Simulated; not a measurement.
**A single-point run on BH3**

Aim: for BH3, a structure type of another compound, with these elements put in, find gap or metal, charges, bonding, and the stress on the cell. The atoms and the cell stay fixed.

All numbers below are computed with an electronic-structure code (DFT, r2SCAN, no spin polarisation, plane waves, PAW).

### Step 1. The cell

Cell: a = 4.586 Å, b = 6.789 Å, c = 5.585 Å, α = 92.05°, β = 105.02°, γ = 90.06°. First neighbours, in Å of the first eight atoms: H1: 1 B at 1.15; H2: 1 B at 1.06; H3: 1 B at 1.18; H4: 1 B at 1.15; H5: 2 B at 1.28 to 1.29; H6: 2 B at 1.32 to 1.36; H7: 2 B at 1.29 to 1.30; H8: 2 B at 1.29 to 1.46.

As a file:

```
H B
1.0
     4.58588   -0.00170    0.06025
    -0.00251    6.78812   -0.12194
    -1.51837   -0.10341    5.37373
H B
12 4
Direct
  0.20867 0.50782 0.79565
  0.30702 0.99738 0.68643
  0.80390 0.50910 0.18829
  0.70221 0.99137 0.30827
  0.11568 0.37949 0.47043
  0.38663 0.87474 0.02458
  0.87043 0.62296 0.52643
  0.62040 0.12983 0.98727
  0.79412 0.33926 0.66074
  0.69860 0.86295 0.82328
  0.21094 0.64361 0.32760
  0.31048 0.14107 0.17352
  0.00460 0.46780 0.63228
  0.47697 0.95492 0.84428
  0.99884 0.53946 0.37060
  0.50902 0.04392 0.14707
```

It is a restart: the density comes from an earlier run on this cell.

### Step 2. The run

input.yaml

```yaml
crystal:
  lattice:
    - [4.58588387, -0.00170243, 0.06024709]
    - [-0.0025132, 6.78811801, -0.12194084]
    - [-1.51836521, -0.10340623, 5.3737292]
  atoms:
    - { symbol: H, position: [0.208671, 0.507822, 0.79565] }
    - { symbol: H, position: [0.307025, 0.997381, 0.68643] }
    - { symbol: H, position: [0.803896, 0.509102, 0.188288] }
    - { symbol: H, position: [0.702214, 0.99137, 0.308271] }
    - { symbol: H, position: [0.11568, 0.379491, 0.470426] }
    - { symbol: H, position: [0.38663, 0.874744, 0.024576] }
    - { symbol: H, position: [0.870434, 0.622961, 0.526431] }
    - { symbol: H, position: [0.620398, 0.129831, 0.98727] }
    - { symbol: H, position: [0.79412, 0.339256, 0.660736] }
    - { symbol: H, position: [0.698596, 0.862951, 0.823279] }
    - { symbol: H, position: [0.210945, 0.64361, 0.327605] }
    - { symbol: H, position: [0.310477, 0.14107, 0.173522] }
    - { symbol: B, position: [0.004603, 0.467803, 0.632284] }
    - { symbol: B, position: [0.476969, 0.954924, 0.844277] }
    - { symbol: B, position: [0.998842, 0.539465, 0.370598] }
    - { symbol: B, position: [0.509021, 0.043917, 0.147066] }
kpoints:
  mp_grid: { grid: [4, 3, 4], shift: [0.0, 0.5, 0.5] }
magnetization:
  spin_polarized: false
scf:
  occupations: { method: fermi_dirac }
  lower_state_search: "off"
  max_iter: 200
hamiltonian:
  pseudopotentials: { kind: paw }
  xc: r2scan
basis:
  ecutwfc: 500
  fft_grid_basis: typed
output:
  forces: true
  stress: true
  eigenvalues: true
  populations: true
  elf: true
  write_potential: true
  volumetric_format: npy
  dos:
    e_range: [-12, 8]
    de: 0.05
    projected: { site_lists: { B: [B], H: [H] } }
  write_density: true
checkpoint:
  read: saved_state
```

Command:

```console
$ dft run input.yaml --threads 1 --pin off --max-ram 2560MiB --backend cpu --events-out ev --progress --plain --runs-dir out
```

What it wrote, shortened:

```text
Warning: RAYON_NUM_THREADS=1 ignored (pool sized by the plan → 1); use --threads N
[...]
Pseudopotentials: kind: paw
Pseudopotential: H, paw, valence charge 1, recommended cutoff 500 eV (meta_gga), H.paw
Pseudopotential: B, paw, valence charge 3, recommended cutoff 500 eV (meta_gga), B.paw
Functional definition: r2SCAN
[...]
Crystal: 16 atoms, lattice volume = 167.844 Å³
Basis set: ecut = 500 eV, 4271 PW (Γ), exchange–correlation on 144×200×180 points (64 copies of the dense FFT grid, shifted against one another)
Bands: 28, of which v1, the nominal top of the filled ones, is band 12 counted from 1 (11 counted from 0)
Symmetry: 1 space group operations
Space group: P1 (ITA 1), of the structure as read, at distance tolerance 5.5e-5 Å
k-points: 24 of 48 (time reversal used)
[...]
SCF iter   1: F=-817.056404 eV  HF=-817.051204 eV  |F-HF|=5.20e-3  |Δ(HF+E_count)|=         —  Δρ=6.10e-4  dr2=5.66e-5  dr2_τ=1.78e-4  ethr=3.07e-7  ⟨swp⟩=3.1  Hψ=5599  notcnv=0
[...]
SCF iter   5: F=-817.056654 eV  HF=-817.056654 eV  |F-HF|=8.35e-9  |Δ(HF+E_count)|=   2.06e-7  Δρ=1.51e-6  dr2=5.83e-9  dr2_τ=3.90e-10  ethr=4.17e-10  ⟨swp⟩=10.6  Hψ=4112  notcnv=0
[...]
SCF converged after 5 iterations
Free energy (F): -817.056654 eV
[...]
E sigma→0 (E₀):  -817.056654 eV
Fermi energy:    -0.977559 eV
[...]
--- Forces (eV/Å), atoms counted from 1 ---
  atom   1  H      0.37615928     0.23629185     1.03420241
  atom   2  H     -2.29613774     1.16289105    -3.18097502
  atom   3  H     -0.24252862    -0.30894459    -0.18156372
  atom   4  H      0.47873328    -0.17861266     0.74616539
  atom   5  H     -0.18949790     0.29245903    -0.27866351
  atom   6  H      0.18122588     0.63719908     0.00137614
  atom   7  H      0.23335909    -0.37001726     0.19635015
  atom   8  H     -0.37759887    -1.03010029    -0.67266490
[...]
--- Stress (GPa, compression-positive) ---
       -1.310719      -3.011189       1.019659
       -3.011194      -3.160086      -2.032244
        1.019661      -2.032232       9.509322
  P = ⅓ Tr σ = 1.6795 GPa (16.795 kbar)
--- Band table (eV; the first three rows and the last of 24) ---
  k-point 0: bands = ["-14.3106", "-13.3809", "-8.3608", "-8.2542", "-7.6955", "-7.1795", "-6.2198", "-6.0898", "-5.8097", "-5.6285", "-4.3705", "-3.7176", "1.9333", "2.7070", "3.6511", "4.2000", "4.7220", "5.0702", "6.1070", "6.4958", "6.6523", "6.9666", "7.0719", "7.9853", "8.6168", [...]
--- Löwdin populations: 16 sites ---
  site symbol       q [e]
     0      H      0.9273
     1      H      0.9174
     2      H      0.9326
     3      H      0.9339
     4      H      0.7128
     5      H      0.7729
     6      H      0.7205
     7      H      0.7729
     8      H      0.9752
     9      H      0.9631
    10      H      0.9648
    11      H      0.9483
    12      B      3.2228
    13      B      3.1457
    14      B      3.2267
    15      B      3.2467
  spilling = 0.025679 (of n_electrons = 24.000000)
```

Wall time 30 s (1 thread of Arm Neoverse V2, shared host); peak memory 0.65 GiB.

### Step 3. Forces on the atoms, stress on the cell

Sizes of the largest forces and where they point against the nearest neighbour:

```csv
atom,force (eV/Å),nearest,distance (Å),direction
B15,5.276,H3,1.18,across
B14,5.260,H2,1.06,away from it
B13,5.158,H1,1.15,across
H2,4.092,B14,1.06,away from it
H9,2.402,B13,1.34,towards it
H11,1.576,B15,1.28,towards it
H8,1.287,B16,1.29,across
H1,1.126,B13,1.15,away from it
```

Diagonalising the stress gives -5.46, 0.47, 10.03 GPa, so P = 1.68 GPa (positive in compression).

### Step 4. Total and projected density of states

States per cell by energy window, from dos.tsv and pdos.tsv (tetrahedra; eV from the Fermi level):

```csv
from,to,total,B s,B p,H s
-8.0,-7.0,4.00,0.70,1.40,1.76
-7.0,-6.0,4.00,0.48,1.62,1.78
-6.0,-5.0,3.80,0.06,2.21,1.42
-5.0,-4.0,4.21,0.18,2.06,1.88
-4.0,-3.0,2.14,0.01,1.00,1.11
-3.0,-2.0,1.86,0.00,0.78,1.06
-2.0,-1.0,0.00,0.00,0.00,0.00
-1.0,0.0,0.00,0.00,0.00,0.00
0.0,1.0,0.00,0.00,0.00,0.00
1.0,2.0,0.00,0.00,0.00,0.00
2.0,3.0,1.97,0.02,1.80,0.07
3.0,4.0,2.04,0.03,1.84,0.05
4.0,5.0,2.88,0.24,0.52,1.58
5.0,6.0,1.90,0.15,0.37,0.82
```

On the mesh the valence top lies at -2.72 eV and the conduction bottom at 2.69 eV on this scale.

### Step 5. Atomic charges

Gathered by element (positive charge: electrons given up):

```csv
element,atoms,Löwdin charge (e)
H,12,+0.03 to +0.29
B,4,-0.25 to -0.15
```

The Löwdin projection spills 2.6 % of the electrons and depends on the orbitals chosen; where it disagrees with Bader's partition, neither is an observable.

### Step 6. Maps of the fields

Maps in the plane spanned by a and b at height 0.661 along c (axes of the input's cell), one cell: a runs left to right (14 points from zero), b bottom to top (21 points), 90° apart. These are the smooth PAW fields, not the true ones near the nuclei.

Valence density. Ten steps from '0' (0.01 e/Å³) to '9' (1.77 e/Å³), finer at the low end (step k begins (100^(k/10) - 1)/99 of the way up):
```
02468875432100
01356665443200
00234444443210
00112233332110
10001112222111
22110001111122
43321000001234
65432100001355
77653200002456
78864210013467
68875210124577
77764210135788
76653100247998
65432100247997
43211000136775
21100000124443
10001100012221
00122221000000
01245542100000
01367764210000
02479975321000
```

ELF. Ten even steps from '0' (0.00) to '9' (1.00):
```
06999995455200
02999975688500
00377645899600
00001125897100
00000003651000
31000000000013
52100000000167
53321000000477
45663000001345
14775200013331
02775200078871
01553100499997
52332000799999
72210000899999
62000000699999
50000000079999
00000000004885
00047740000000
00899983000000
05999996100000
07999996221000
```

Atoms within 0.2 Å of the plane, in fractions of a and b: H at (0.31, 1.00), H at (0.79, 0.34), B at (0.00, 0.47).

At the density minimum on each short contact:

```csv
contact,length (Å),minimum at (fraction),density (e/Å³),ELF
H2–B14,1.063,no inner minimum,–,–
```

```
fraction  H2–B14
     0.2    2.21
     0.3    1.93
     0.4    1.74
     0.5    1.56
     0.6    1.32
     0.7    1.01
     0.8   0.657
```

(Smooth valence density in e/Å³ at fractions of each contact.)

### Step 7. Outcome

```
                                      quantity              value
                                 largest force  5.276 eV/Å on B15
                                      pressure            1.7 GPa
formation energy (elements from separate runs)       0.03 eV/atom
                                    gap (mesh)  5.42 eV, indirect
                              least direct gap            5.56 eV
```

In words: There is a gap of 5.42 eV, with the least direct gap at 5.56 eV; within 0.7 eV of the edges the states project mainly on H s (55 %) and B p (44 %) below and B p (91 %) above. Forces reach 5.3 eV/Å, so the geometry is far from rest and the levels are not those of the relaxed cell. The atoms are not at rest: the largest force, 5.28 eV/Å, acts on B15. The geometry is far from any minimum; its shortest contact is 1.06 Å. At 1.7 GPa the cell is compressed and would expand, and unequal principal stresses would change its shape. Set against separate runs on the elements (H2 molecule, alpha-rhombohedral (B12)), it forms at 0.03 eV per atom, so at this geometry it is not bound against them.
